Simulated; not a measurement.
# AlB3Sb4: one candidate of a structure search, part 3 of 3

Aim: relax a trial structure of AlB3Sb4 and see where it ends.

DFT PBE, scalar-relativistic, plane waves, PAW. The steps go on from the part before.

### 4 Relaxation on the finer mesh

The end of the coarse run is made exact in the group found at a tolerance of 0.06 Å and reduced to its primitive cell.

input.yaml reads:

```yaml
crystal:
  lattice:
    - [3.8872370149, 0.0, 0.0]
    - [0.0, 3.8872370149, 0.0]
    - [0.0, 0.0, 11.1321239318]
  atoms:
    - { symbol: Al, position: [0.5, 0.5, 0.0] }
    - { symbol: B, position: [0.0, 0.0, 0.7286427687] }
    - { symbol: B, position: [0.0, 0.0, 0.2713572313] }
    - { symbol: B, position: [0.5, 0.5, 0.5] }
    - { symbol: Sb, position: [0.5, 0.0, 0.8437517875] }
    - { symbol: Sb, position: [0.0, 0.5, 0.1562482125] }
    - { symbol: Sb, position: [0.5, 0.0, 0.3854738233] }
    - { symbol: Sb, position: [0.0, 0.5, 0.6145261767] }
basis:
  ecutwfc: 420
kpoints:
  mp_grid: { grid: [10, 10, 4] }
hamiltonian:
  xc: pbe
scf:
  occupations: { method: gaussian, width: 0.01 }
output:
  forces: true
  stress: true
  eigenvalues: true
relax:
  adjacent_minimum: "off"
  f_tol: 0.01
  max_steps: 80
  cell: { stress_tol: 0.05 }
```

Command:

```bash
$ dft run input.yaml --threads 1 --pin off --max-ram 2560MiB --backend cpu --events-out ev --progress --plain --runs-dir out
```

Output:

```text
Warning: RAYON_NUM_THREADS=1 ignored (pool sized by the plan → 1); use --threads N
Engine: dft, x86_64-unknown-linux-gnu
Pseudopotentials: kind: paw
Pseudopotential: Al, paw, valence charge 3, recommended cutoff 420 eV (normal), Al.paw
Pseudopotential: B, paw, valence charge 3, recommended cutoff 420 eV (normal), B.paw
Pseudopotential: Sb, paw, valence charge 15, recommended cutoff 420 eV (normal), Sb.paw
Functional definition: PBE
  parameter kappa = 0.804
  parameter beta = 0.06672455060314922
  exchange = pbe_x(kappa = kappa, mu = beta*pi^2/3)
  correlation = pbe_c(beta = beta)
Crystal: 8 atoms, lattice volume = 168.213 Å³
Basis set: ecut = 420 eV, 3341 PW (Γ), exchange–correlation on 54×54×150 points (8 copies of the dense FFT grid, shifted against one another)
Bands: 44, of which v1, the nominal top of the filled ones, is band 36 counted from 1 (35 counted from 0)
Symmetry: 8 space group operations
Space group: P-4m2 (ITA 115), of the structure as read, at distance tolerance 5.5e-5 Å
k-points: 63 of 400 (time reversal used)
Non-local potential: Al, projectors of the file, l = 0: 2, l = 1: 2, l = 2: 1
Non-local potential: B, projectors of the file, l = 0: 2, l = 1: 2, l = 2: 1
Non-local potential: Sb, projectors of the file, l = 0: 2, l = 1: 2, l = 2: 2, l = 3: 2
PAW form: soft (Blöchl's): semilocal exchange-correlation on the pseudo side does not see the compensation charge
PAW one-centre angular grid: Al, 110 points (default); XC on 64 Gauss nodes
PAW one-centre angular grid: B, 110 points (default); XC on 64 Gauss nodes
PAW one-centre angular grid: Sb, 590 points (default); XC on 64 Gauss nodes
Initial density: superposition of atomic densities (neutral atoms: chi_scale 0, normalization atom), corrected by the library's trained network
Initial wavefunctions: pseudopotential atomic-orbital guess
Functional: x = pbe(κ = 0.804, μ = 0.2195149727645171), c = pbe(β = 0.06672455060314922)
SCF iter   1: F=—  HF=-26940.396329 eV  |F-HF|=—  |Δ(HF+E_count)|=         —  Δρ=3.22e-3  dr2=4.54e-2  ethr=1.77e-3  ⟨swp⟩=7.3  Hψ=11621  notcnv=0
preconditioner: auto → Resta (q_TF=auto, 2.368 Å⁻¹)  ε∞=4.9  [insulator: Δε(μ)=0.132 eV  Ē_g=8.231 eV  σ=0.010 eV  W_gap=1.00  n_scr=48 (ndim 8)  ℏωp=16.2 eV  f_vac=0.005  D(μ)=0.00/eV (n_scr^D=0)  ε∞_Penn≈4.9]
SCF iter   2: F=—  HF=-26940.386155 eV  |F-HF|=—  |Δ(HF+E_count)|=   1.02e-2  Δρ=1.19e-3  dr2=4.04e-3  ethr=6.31e-5  ⟨swp⟩=4.0  Hψ=6171  notcnv=0  defer=162
SCF iter   3: F=—  HF=-26940.385735 eV  |F-HF|=—  |Δ(HF+E_count)|=   4.20e-4  Δρ=5.18e-4  dr2=6.41e-4  ethr=5.62e-6  ⟨swp⟩=2.4  Hψ=3614  notcnv=0  defer=162
SCF iter   4: F=—  HF=-26940.385874 eV  |F-HF|=—  |Δ(HF+E_count)|=   1.39e-4  Δρ=1.67e-4  dr2=7.45e-5  ethr=8.91e-7  ⟨swp⟩=2.0  Hψ=3599  notcnv=0  defer=162
SCF iter   5: F=—  HF=-26940.385885 eV  |F-HF|=—  |Δ(HF+E_count)|=   1.07e-5  Δρ=5.20e-5  dr2=8.48e-6  ethr=1.03e-7  ⟨swp⟩=2.0  Hψ=3618  notcnv=0  defer=162
SCF iter   6: F=—  HF=-26940.385894 eV  |F-HF|=—  |Δ(HF+E_count)|=   9.07e-6  Δρ=1.36e-5  dr2=4.27e-7  ethr=1.18e-8  ⟨swp⟩=2.0  Hψ=3618  notcnv=0  defer=162
SCF iter   7: F=-26940.385895 eV  HF=-26940.385894 eV  |F-HF|=2.52e-8  |Δ(HF+E_count)|=   3.44e-7  Δρ=3.98e-6  dr2=2.78e-8  ethr=1.39e-10  ⟨swp⟩=10.8  Hψ=12269  notcnv=0
SCF 1 converged in 7 iterations: F = -26940.385895 eV  dr2 = 2.78e-8
relax step   1: F+E_penalty+E_count = -26940.38589451 eV  Δ(F+E_penalty+E_count) = +0.000e0 eV  max|allowed force component| = 5.813e-2 eV/Å  Δτ_max = 0.0000 Å  P = -0.153 GPa  Ω = 168.213 Å³  (7 SCF iters, dr2 threshold 1.00e-7 eV, accepted)
Crystal: 8 atoms, lattice volume = 167.648 Å³
Basis set: ecut = 420 eV, 3277 PW (Γ), exchange–correlation on 54×54×150 points (8 copies of the dense FFT grid, shifted against one another)
Initial density: handed on by an earlier stage of this run
Initial wavefunctions: those handed on with the density
iter 1 solved again at ethr=7.37e-6 eV; its pass at ethr=3.10e-3 eV (dr2=5.31e-3 eV) is discarded
SCF iter   1: F=—  HF=-26940.377766 eV  |F-HF|=—  |Δ(HF+E_count)|=         —  Δρ=1.92e-3  dr2=5.17e-3  ethr=7.37e-6  ⟨swp⟩=3.5  Hψ=17909  notcnv=0
preconditioner: auto → Resta (q_TF=auto, 2.370 Å⁻¹)  ε∞=4.9  [insulator: Δε(μ)=0.237 eV  Ē_g=8.242 eV  σ=0.010 eV  W_gap=1.00  n_scr=40 (ndim 8)  ℏωp=16.2 eV  f_vac=0.003  D(μ)=0.00/eV (n_scr^D=0)  ε∞_Penn≈4.9]
SCF iter   2: F=—  HF=-26940.377292 eV  |F-HF|=—  |Δ(HF+E_count)|=   4.73e-4  Δρ=1.06e-3  dr2=1.60e-3  ethr=7.18e-6  ⟨swp⟩=2.0  Hψ=3276  notcnv=0
SCF iter   3: F=—  HF=-26940.377247 eV  |F-HF|=—  |Δ(HF+E_count)|=   4.55e-5  Δρ=1.92e-4  dr2=9.27e-5  ethr=2.22e-6  ⟨swp⟩=2.0  Hψ=4167  notcnv=0
SCF iter   4: F=—  HF=-26940.377188 eV  |F-HF|=—  |Δ(HF+E_count)|=   5.88e-5  Δρ=5.58e-5  dr2=6.23e-6  ethr=1.29e-7  ⟨swp⟩=2.4  Hψ=3656  notcnv=0
SCF iter   5: F=-26940.377191 eV  HF=-26940.377191 eV  |F-HF|=1.05e-7  |Δ(HF+E_count)|=   3.42e-6  Δρ=1.75e-5  dr2=6.68e-7  ethr=1.11e-9  ⟨swp⟩=7.2  Hψ=11815  notcnv=0
SCF 2 converged in 5 iterations: F = -26940.377191 eV  dr2 = 6.68e-7
relax step   2: F+E_penalty+E_count = -26940.37719138 eV  Δ(F+E_penalty+E_count) = +8.703e-3 eV  max|allowed force component| = 2.071e-1 eV/Å  Δτ_max = 0.0257 Å  P = +0.078 GPa  Ω = 167.648 Å³  energy of the carried Pulay correction = +2.520e-4 eV  (5 SCF iters, dr2 threshold 8.00e-7 eV, rejected (line search))
Crystal: 8 atoms, lattice volume = 167.810 Å³
Basis set: ecut = 420 eV, 3301 PW (Γ), exchange–correlation on 54×54×150 points (8 copies of the dense FFT grid, shifted against one another)
iter 1 solved again at ethr=3.13e-6 eV; its pass at ethr=3.10e-3 eV (dr2=2.25e-3 eV) is discarded
SCF iter   1: F=—  HF=-26940.393400 eV  |F-HF|=—  |Δ(HF+E_count)|=         —  Δρ=1.32e-3  dr2=2.33e-3  ethr=3.13e-6  ⟨swp⟩=3.3  Hψ=16196  notcnv=0
preconditioner: auto → Resta (q_TF=auto, 2.369 Å⁻¹)  ε∞=4.9  [insulator: Δε(μ)=0.144 eV  Ē_g=8.245 eV  σ=0.010 eV  W_gap=1.00  n_scr=48 (ndim 8)  ℏωp=16.2 eV  f_vac=0.004  D(μ)=0.00/eV (n_scr^D=0)  ε∞_Penn≈4.9]
SCF iter   2: F=—  HF=-26940.393151 eV  |F-HF|=—  |Δ(HF+E_count)|=   2.49e-4  Δρ=7.14e-4  dr2=6.84e-4  ethr=3.13e-6  ⟨swp⟩=1.4  Hψ=2826  notcnv=0
SCF iter   3: F=—  HF=-26940.393114 eV  |F-HF|=—  |Δ(HF+E_count)|=   3.72e-5  Δρ=1.43e-4  dr2=4.63e-5  ethr=9.50e-7  ⟨swp⟩=2.0  Hψ=3638  notcnv=0
SCF iter   4: F=—  HF=-26940.393059 eV  |F-HF|=—  |Δ(HF+E_count)|=   5.44e-5  Δρ=3.67e-5  dr2=2.45e-6  ethr=6.43e-8  ⟨swp⟩=2.1  Hψ=3532  notcnv=0
SCF iter   5: F=—  HF=-26940.393058 eV  |F-HF|=—  |Δ(HF+E_count)|=   1.49e-6  Δρ=1.03e-5  dr2=2.46e-7  ethr=3.40e-9  ⟨swp⟩=2.0  Hψ=3778  notcnv=0
SCF iter   6: F=—  HF=-26940.393058 eV  |F-HF|=—  |Δ(HF+E_count)|=   1.09e-7  Δρ=2.75e-6  dr2=1.94e-8  ethr=3.41e-10  ⟨swp⟩=2.0  Hψ=4401  notcnv=0
SCF iter   7: F=—  HF=-26940.393058 eV  |F-HF|=—  |Δ(HF+E_count)|=   1.69e-8  Δρ=8.29e-7  dr2=2.48e-9  ethr=2.70e-11  ⟨swp⟩=2.0  Hψ=3780  notcnv=0
SCF iter   8: F=—  HF=-26940.393058 eV  |F-HF|=—  |Δ(HF+E_count)|=   1.23e-9  Δρ=3.03e-7  dr2=2.29e-10  ethr=3.45e-12  ⟨swp⟩=2.0  Hψ=3758  notcnv=0
SCF iter   9: F=-26940.393058 eV  HF=-26940.393058 eV  |F-HF|=7.28e-12  |Δ(HF+E_count)|=  1.38e-10  Δρ=8.49e-8  dr2=1.34e-11  ethr=1.00e-12  ⟨swp⟩=5.0  Hψ=9450  notcnv=0
SCF 3 converged in 9 iterations: F = -26940.393058 eV  dr2 = 1.34e-11
relax step   3: F+E_penalty+E_count = -26940.39305797 eV  Δ(F+E_penalty+E_count) = -7.163e-3 eV  max|allowed force component| = 6.027e-3 eV/Å  Δτ_max = 0.0066 Å  P = +0.017 GPa  Ω = 167.810 Å³  energy of the carried Pulay correction = +1.800e-4 eV  (9 SCF iters, accepted)
Basis set: ecut = 420 eV, 3301 PW (Γ), exchange–correlation on 54×54×160 points (8 copies of the dense FFT grid, shifted against one another)
Initial wavefunctions: pseudopotential atomic-orbital guess (no wavefunctions were taken with the density)
iter 1 solved again at ethr=6.74e-7 eV; its pass at ethr=3.10e-3 eV (dr2=4.85e-4 eV) is discarded
SCF iter   1: F=—  HF=-26940.392928 eV  |F-HF|=—  |Δ(HF+E_count)|=         —  Δρ=1.38e-5  dr2=6.19e-8  ethr=6.74e-7  ⟨swp⟩=3.3  Hψ=18419  notcnv=0
eigensolver tolerance schedule: the retry pair's looser diagonalisation over-reported the residual by 7844.66 of it (diagonalisation noise at an unbounded share of the residual, at the tolerance the schedule requests for it); recorded, not acted on — ethr = c·dr2/N_el stays at c = 1.0e-1
preconditioner: auto → Resta (q_TF=auto, 2.369 Å⁻¹)  ε∞=4.9  [insulator: Δε(μ)=0.146 eV  Ē_g=8.244 eV  σ=0.010 eV  W_gap=1.00  n_scr=48 (ndim 8)  ℏωp=16.2 eV  f_vac=0.003  D(μ)=0.00/eV (n_scr^D=0)  ε∞_Penn≈4.9]
SCF iter   2: F=—  HF=-26940.392905 eV  |F-HF|=—  |Δ(HF+E_count)|=   2.34e-5  Δρ=7.52e-6  dr2=1.98e-8  ethr=8.59e-11  ⟨swp⟩=3.8  Hψ=6303  notcnv=0
SCF iter   3: F=—  HF=-26940.392905 eV  |F-HF|=—  |Δ(HF+E_count)|=   1.07e-7  Δρ=4.00e-6  dr2=4.27e-9  ethr=2.76e-11  ⟨swp⟩=2.0  Hψ=3754  notcnv=0
SCF iter   4: F=—  HF=-26940.392905 eV  |F-HF|=—  |Δ(HF+E_count)|=   4.26e-8  Δρ=3.21e-7  dr2=1.53e-10  ethr=5.92e-12  ⟨swp⟩=2.0  Hψ=3780  notcnv=0
SCF iter   5: F=-26940.392905 eV  HF=-26940.392905 eV  |F-HF|=2.18e-11  |Δ(HF+E_count)|=  4.37e-11  Δρ=1.40e-7  dr2=4.72e-11  ethr=1.00e-12  ⟨swp⟩=4.0  Hψ=8570  notcnv=0
SCF 4 converged in 5 iterations: F = -26940.392905 eV  dr2 = 4.72e-11
relax step   4: F+E_penalty+E_count = -26940.39290517 eV  Δ(F+E_penalty+E_count) = +1.528e-4 eV  max|allowed force component| = 6.032e-3 eV/Å  Δτ_max = 0.0000 Å  P = +0.016 GPa  Ω = 167.810 Å³  stress off target by 4.53e-2 GPa  SCF on the basis re-selected at this cell (its energy is not comparable with the rows above)  (5 SCF iters)
basis re-selected at this cell: Δ(F+E_penalty+E_count) = +1.528e-4 eV, ΔP = -0.001 GPa vs the last step (what re-selecting the basis moved, of the pressure what is left beyond the Pulay correction that the steps carried, after the strain that the cell walked since its last selection, with what the two solves' SCF thresholds leave and, on support functions, any second-order correction that the steps lacked; it is no measure of the basis error at this ecutwfc). The dense FFT grid was sized anew with the basis: this SCF ran on 27×27×80 points, the steps before it on 27×27×75, so part of this shift can come from that change (see relax.cell in the input reference). This SCF's stress stands 4.53e-2 GPa from its target on what of the cell is left free (relax.cell.stress_tol is 5.00e-2 GPa) and its largest allowed force component is 6.03e-3 eV/Å (relax.f_tol is 1.00e-2 eV/Å): within both
SCF converged after 5 iterations
Free energy (F): -26940.392905 eV
Harris-Foulkes:  -26940.392905 eV  (|F-HF|=2.18e-11)
Internal energy: -26940.392905 eV  (E = F + TS)
E sigma→0 (E₀):  -26940.392905 eV
Fermi energy:    9.503949 eV
--- Per-component energies (eV) ---
  E_band       = -684.392733
  E_kinetic    = 988.137931
  E_local      = -7138.021157  (includes V_loc(G=0)·N_el)
  E_nonlocal   = 1503.644661
  E_hartree    = 3246.449611
  E_xc         = -685.433193
  E_vxc        = -523.072402  (∫ρ·V_xc dr)
  E_paw        = -19015.046338  (= ΣΔE_a)
  E_vpaw       = -2007.980739  (= ΣTr[D̂ρ^β])
  E_aug_tail   = -0.000016  (compensation charges beyond the density's cutoff)
  E_ewald      = -5840.124404
  E_smearing   = -0.000000  (= −TS)
  E_closure    = -0.000000  (closes the sum)
  Σ components = -26940.392905   (vs F -26940.392905, Δ=0.00e0)
--- Forces (eV/Å), atoms counted from 1 ---
  atom   1  Al     0.00000000    -0.00000000    -0.00000000
  atom   2  B      0.00000000    -0.00000000     0.00603222
  atom   3  B      0.00000000    -0.00000000    -0.00603222
  atom   4  B      0.00000000    -0.00000000    -0.00000000
  atom   5  Sb    -0.00000000     0.00000000     0.00429542
  atom   6  Sb    -0.00000000     0.00000000    -0.00429542
  atom   7  Sb    -0.00000000     0.00000000     0.00155260
  atom   8  Sb    -0.00000000     0.00000000    -0.00155260
  max |Σ_I F_I| component: 5.31e-16 eV/Å
--- Stress (GPa, compression-positive) ---
        0.001243      -0.000000      -0.000000
       -0.000000       0.001243       0.000000
       -0.000000       0.000000       0.045303
  P = ⅓ Tr σ = 0.0159 GPa (0.159 kbar)
--- Band table (eV; the first three rows and the last of 63) ---
  k-point 0: bands = ["-20.1699", "-20.1699", "-20.1678", "-20.1609", "-20.1560", "-20.1526", "-20.1526", "-20.1492", "-20.1259", "-20.1182", "-19.8078", "-19.8069", "-19.8050", "-19.8050", "-19.7831", "-19.7831", "-19.7696", "-19.7693", "-19.7552", "-19.7547", "-3.8789", "-2.9411", "-2.2319", "-0.3543", "1.6712", "4.9755", "5.3281", "5.5567", "5.5567", "6.4711", "6.4711", "7.4611", "7.4611", "8.8945", "9.4306", "9.4306", "9.5945", "9.9329", "10.0494", "10.5157", "11.2119", "11.4641", "11.7443", "11.7443"]
  k-point 1: bands = ["-20.1699", "-20.1699", "-20.1678", "-20.1609", "-20.1560", "-20.1526", "-20.1526", "-20.1492", "-20.1259", "-20.1182", "-19.8078", "-19.8069", "-19.8050", "-19.8050", "-19.7831", "-19.7831", "-19.7696", "-19.7693", "-19.7552", "-19.7547", "-3.8517", "-3.0889", "-1.9629", "-0.6630", "2.0852", "4.0401", "5.5761", "5.5761", "6.2793", "6.3850", "6.3850", "7.6151", "7.6151", "8.3702", "9.2395", "9.2395", "9.5873", "9.8958", "10.3109", "10.6152", "11.1566", "11.5049", "12.0402", "12.0402"]
  k-point 2: bands = ["-20.1699", "-20.1699", "-20.1678", "-20.1609", "-20.1560", "-20.1526", "-20.1526", "-20.1492", "-20.1259", "-20.1182", "-19.8078", "-19.8069", "-19.8051", "-19.8051", "-19.7831", "-19.7831", "-19.7696", "-19.7693", "-19.7552", "-19.7547", "-3.8193", "-3.2048", "-1.6129", "-1.0557", "2.8056", "3.1661", "5.5979", "5.5979", "6.3083", "6.3083", "7.2155", "7.5393", "7.7799", "7.7799", "9.0408", "9.0408", "9.5768", "9.8591", "10.5715", "10.7924", "10.9396", "11.3919", "12.2181", "12.4486"]
  k-point 62: bands = ["-20.1807", "-20.1752", "-20.1562", "-20.1522", "-20.1451", "-20.1451", "-20.1333", "-20.1333", "-20.1290", "-20.1290", "-19.8109", "-19.8082", "-19.7902", "-19.7861", "-19.7861", "-19.7857", "-19.7642", "-19.7642", "-19.7515", "-19.7515", "-0.4962", "-0.4962", "-0.1296", "-0.1296", "1.2215", "1.2824", "1.3598", "3.4030", "4.9411", "5.1318", "5.1318", "5.1789", "5.3424", "5.4933", "5.5954", "5.5954", "10.7119", "10.8025", "10.8025", "10.8318", "11.0209", "11.3596", "11.6955", "11.6955"]
--- Relaxed structure (3 steps of the walk, 2 accepted, 1 SCFs on fresh bases) ---
  F+E_penalty+E_count = -26940.39290517 eV   max|allowed force component| = 6.032e-3 eV/Å   (the final SCF, on the basis selected at the relaxed cell)
  cell:  # Å, volume = 167.8097 Å³
    - [3.8670278607077173, -2.0343206504408896e-34, -2.5518470171764404e-18]
    - [-2.0343206504408896e-34, 3.8670278607077173, -1.3562137669605931e-34]
    - [-7.307884016671692e-18, -3.8838742463989e-34, 11.221795542575526]
  atoms:
    - { symbol: Al, position: [0.49999999999999994, 0.49999999999999994, 4.81482486096809e-35] }
    - { symbol: B, position: [-4.740814118403875e-20, -3.096559871775627e-36, 0.7292392072117867] }
    - { symbol: B, position: [4.7408141184038464e-20, -3.0965598717756326e-36, 0.2707607927882132] }
    - { symbol: B, position: [0.49999999999999994, 0.49999999999999994, 0.49999999999999994] }
    - { symbol: Sb, position: [0.49999999999999994, -3.096559871775627e-36, 0.8442817434051596] }
    - { symbol: Sb, position: [4.2123745996653213e-20, 0.49999999999999994, 0.15571825659484023] }
    - { symbol: Sb, position: [0.49999999999999994, -3.096559871775627e-36, 0.3852099659772532] }
    - { symbol: Sb, position: [-2.097279931127354e-20, 0.49999999999999994, 0.6147900340227467] }
```

It took 84 s on 1 thread of Intel Xeon 6975P-C (Granite Rapids), shared host; peak memory 0.67 GiB.

The steps of the relaxation:

| step | energy from step 1 (eV/cell) | largest force component (eV/Å) | pressure (GPa) | volume (Å³) |
| --- | --- | --- | --- | --- |
| 1 | 0.0000 | 0.0581 | -0.15 | 168.21 |
| 2 | 0.0087 | 0.2071 | 0.08 | 167.65 |
| 3 | -0.0072 | 0.0060 | 0.02 | 167.81 |
| 4 | -0.0070 | 0.0060 | 0.02 | 167.81 |

Step 1 is the start. Step 4 repeats the geometry before it on a plane-wave basis chosen anew for that cell, so its energy need not be comparable with the rows above. Step 2 was tried and not accepted.

|  | before | after | change |
| --- | --- | --- | --- |
| a (Å) | 3.887 | 3.867 | -0.5 % |
| b (Å) | 3.887 | 3.867 | -0.5 % |
| c (Å) | 11.132 | 11.222 | +0.8 % |
| volume (Å³/atom) | 21.03 | 20.98 | -0.2 % |
| shortest distance (Å) | 2.322 | 2.321 | 0.0 % |
| space group (0.01 Å) | P-4m2 | P-4m2 | same |

Forces and stress were held to the start's 8 operations: a distortion of lower symmetry was not tested.

### 5 Variant: symmetry.detect false, xc lda, occupations.width 0.005, ecutwfc left out

input.yaml reads:

```yaml
crystal:
  lattice:
    - [3.8670278607, 0.0, 0.0]
    - [0.0, 3.8670278607, 0.0]
    - [0.0, 0.0, 11.2217955426]
  atoms:
    - { symbol: Al, position: [0.5, 0.5, 0.0] }
    - { symbol: B, position: [0.0, 0.0, 0.7292392072] }
    - { symbol: B, position: [0.0, 0.0, 0.2707607928] }
    - { symbol: B, position: [0.5, 0.5, 0.5] }
    - { symbol: Sb, position: [0.5, 0.0, 0.8442817434] }
    - { symbol: Sb, position: [0.0, 0.5, 0.1557182566] }
    - { symbol: Sb, position: [0.5, 0.0, 0.385209966] }
    - { symbol: Sb, position: [0.0, 0.5, 0.614790034] }
  symmetry: { detect: false }
kpoints:
  mp_grid: { grid: [10, 10, 4] }
hamiltonian:
  xc: lda
scf:
  occupations: { method: gaussian, width: 0.005 }
output:
  forces: true
  eigenvalues: true
  stress: true
```

Command:

```bash
$ dft run input.yaml --threads 1 --pin off --max-ram 2560MiB --backend cpu --events-out ev --progress --plain --runs-dir out
```

Output, shortened:

```text
Warning: RAYON_NUM_THREADS=1 ignored (pool sized by the plan → 1); use --threads N
[...]
Pseudopotentials: kind: paw
Pseudopotential: Al, paw, valence charge 3, recommended cutoff 420 eV (normal), Al.paw
Pseudopotential: B, paw, valence charge 3, recommended cutoff 420 eV (normal), B.paw
Pseudopotential: Sb, paw, valence charge 15, recommended cutoff 420 eV (normal), Sb.paw
Functional definition: SPW92
[...]
Crystal: 8 atoms, lattice volume = 167.810 Å³
[...]
  atom   5  Sb    -0.00000000     0.00000000    -0.02384656
  atom   6  Sb    -0.00000001     0.00000001     0.02384545
  atom   7  Sb     0.00000001     0.00000000     0.00940888
  atom   8  Sb     0.00000001    -0.00000000    -0.00940956
[...]
--- Stress (GPa, compression-positive) ---
       -4.338334      -0.000000      -0.000000
       -0.000000      -4.338334       0.000000
       -0.000000       0.000000      -4.367746
  P = ⅓ Tr σ = -4.3481 GPa (-43.481 kbar)
--- Band table (eV; the first three rows and the last of 204) ---
[...]
```

It took 63 s on 1 thread of Intel Xeon 6975P-C (Granite Rapids), shared host; peak memory 1.2 GiB.

```
    run     ending   energy change  pressure (GPa)  gap (eV)  force (eV/Å)  cycles  time
 step 4  converged               -             0.0      0.15          0.01       -  84 s
variant  converged  not comparable            -4.3      0.13          0.02       7  63 s
```

Total energies don't compare across a change of functional; the pressure goes from 0.0 to -4.3 GPa. The smearing changed too.

### 6 Outcome

The summary covers parts 1 to 3. Changes of volume or cell count from the first structure of part 1.

| quantity | value |
| --- | --- |
| symmetry at the end (tolerance 0.02 Å) | space group P-4m2 (No. 115) |
| conventional cell | a = 3.867 Å, b = 3.867 Å, c = 11.222 Å, α = 90.00°, β = 90.00°, γ = 90.00° |
| volume | 20.98 Å³/atom |
| energy over the elements | +0.35 eV/atom |
| gap on the mesh | 0.15 eV |

What this shows: The space group P-4m2 (No. 115) is kept, and the volume per atom grows by 5.4 % from the first guess. The formation energy is positive, so the separate elements lie lower. No finished test with a distortion of lower symmetry is shown, so the end may be a saddle point. These runs have no spin-orbit coupling; with Sb it would split and shift bands.
